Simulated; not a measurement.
**BrClFHOSn: vertical energies of changing the electron count in Python**

What does it cost to change the electron count of BrClFHOSn? Wanted for BrClFHOSn: vertical energies of changing the electron count. SMILES: [OH][Sn]([F])([Cl])[Br].

Program: an electronic-structure code through its Python package. Level of theory: B3LYP/def2-SVP. These are calculated values, not measurements.

### Step 1. The system

Bond lengths: O1–Sn2 1.990 Å, Sn2–F3 1.920 Å, Sn2–Cl4 2.289 Å, Sn2–Br5 2.522 Å, O1–H6 1.058 Å. Angles: O1–Sn2–F3 108.2°, O1–Sn2–Cl4 110.6°, O1–Sn2–Br5 111.2°, F3–Sn2–Cl4 107.9°, F3–Sn2–Br5 109.1°, Cl4–Sn2–Br5 109.8°, Sn2–O1–H6 101.2°.

No structure file is read: the coordinates are typed or built in the script.

### Step 2. The code

Contents of ip_brclfhosn.py:

```python
'''Vertical ionisation energy of BrClFHOSn.'''

import dft


def single_point(molecule, charge=0, unpaired=0):
    calc = (
        molecule.calculation()
        .basis(gaussian='def2-SVP')
        .functional('b3lyp')
    )
    if charge:
        calc = calc.charge(charge)
    if unpaired:
        calc = calc.spin('collinear', total=unpaired)
    report = calc.run(threads=1, backend='cpu').report
    if report['published_state_doubts']:
        print('  doubts:', report['published_state_doubts'])
    return report['free_energy_ev']

geometry_ang = [
    ('O', [0.2125, -0.031, 1.6742]),
    ('Sn', [0.2007, -0.158, -0.3118]),
    ('F', [1.844, -0.9783, -0.8705]),
    ('Cl', [-1.5257, -1.4816, -1.0232]),
    ('Br', [0.017, 2.1239, -1.3693]),
    ('H', [-0.7064, 0.4609, 1.8543]),
]
molecule = dft.Crystal.molecule()
for symbol, xyz in geometry_ang:
    molecule = molecule.atom(symbol, xyz)

# total-energy differences at one geometry
parent = single_point(molecule, 0, 0)
cation = single_point(molecule, 1, 1)
print(f'E(N)   = {parent:.5f} eV')
print(f'E(N-1) = {cation:.5f} eV  (1 unpaired)')
print(f'vertical ionisation energy {cation - parent:.3f} eV')
```

### Step 3. The input behind the calls

The package turns the script's settings into the engine's input (first run):

```yaml
crystal:
  periodic: [false, false, false]
  atoms:
    - { symbol: O, position_ang: [0.2125, -0.031, 1.6742] }
    - { symbol: Sn, position_ang: [0.2007, -0.158, -0.3118] }
    - { symbol: F, position_ang: [1.844, -0.9783, -0.8705] }
    - { symbol: Cl, position_ang: [-1.5257, -1.4816, -1.0232] }
    - { symbol: Br, position_ang: [0.017, 2.1239, -1.3693] }
    - { symbol: H, position_ang: [-0.7064, 0.4609, 1.8543] }
basis:
  gaussian:
    orbitals: def2-SVP
hamiltonian:
  xc: b3lyp
```

### Step 4. Running it

Launch:

```
> python ip_brclfhosn.py
```

What it wrote:

```text
E(N)   = -93170.38672 eV
E(N-1) = -93159.28793 eV  (1 unpaired)
vertical ionisation energy 11.099 eV
```

Wall time 70 s (1 thread of Arm Neoverse V2, shared host); peak memory 0.64 GiB.

### Step 5. What changed from run to run

The engine's inputs for the other runs:

Run 2, against run 1:

```diff
@@ -14,0 +15,4 @@
+magnetization:
+  spin_polarized: true
+  initial_magnetization: 1.0
+total_charge: 1.0
```

### Step 6. Run by run

One row for each of the 2 runs:

| run | system | unpaired or total moment | energy (eV) | <S²> | SCF cycles | CPU time (s) |
| --- | --- | --- | --- | --- | --- | --- |
| 1 | BrClFHOSn | not set | -93170.3867 | 0.00 | 18 | 5.5 |
| 2 | BrClFHOSn, charge +1 | 1 | -93159.2879 | 0.76 | 120 | 64 |

Totals carry meaning only in balanced differences at one level of theory.

### Step 7. Summary of results

| quantity | value |
| --- | --- |
| vertical ionisation energy | 11.099 eV |
| runs compared | 2 |

In words: The ionisation energy is a difference of two total energies at the neutral geometry. At this unrelaxed geometry removing an electron costs 11.10 eV. The geometry is a force-field or estimated start, not a minimum of this method, and the basis set is short of its limit. All parts are taken at fixed geometry, without zero-point energy. At an unrelaxed start these energies can be a whole eV from those at the minimum, and a small affinity can change sign. def2 sets replace the cores of elements past krypton by effective core potentials. b3lyp holds the VWN-RPA fit, as in Gaussian; the form of ORCA and Turbomole is b3lyp5.
